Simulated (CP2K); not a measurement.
The system is ZrB.

```
Zr B
1.0
     2.79111    0.00000    0.00000
    -0.03434    2.79090    0.00000
     0.00000    0.00000    4.01395
Zr B
1 1
Direct
  0.00000 0.00000 0.50000
  0.50000 0.50000 0.50000
```

The cell was built by a generator and needn't be a form met in nature.

Base run:

```yaml
Program: CP2K 2026.2
Functional: optB88-vdW
Potentials_or_basis: POTENTIAL_UZH Zr GTH-PBE-q12, B GTH-PBE-q3; TZVP-MOLOPT-PBE-GTH basis
Density_cutoff: 9524 eV
k_mesh: 10 × 10 × 7
Occupations: fermi-dirac, width 0.05 eV
Spin: no spin polarisation
```

Its results: band gap on the k mesh none (metal or under the smearing width); pressure 78.2 GPa.

Q: The run is repeated on the same cell with these changes: functional from optB88-vdW to vdW-DF2. What comes out?

A: Band gap on the k mesh none (metal or under the smearing width); pressure 85.1 GPa.

Caveats: the pressure on the cell as given is tens of GPa; the potentials were made for another functional, which shifts forces and pressure; the basis of atomic orbitals isn't converged, which shifts pressures, moduli and gaps.

Wall times with 2 atoms in the input: vdW-DF2 band structure, 2 min; optB88-vdW band structure, 2.1 min. They ran on one thread of Arm Neoverse V2. Launch command: `OMP_NUM_THREADS=1 cp2k.psmp -i zrb_bands.inp -o zrb_bands.out`. Each time covers all that its run computed. The hosts were shared with other jobs, which can slow a run.
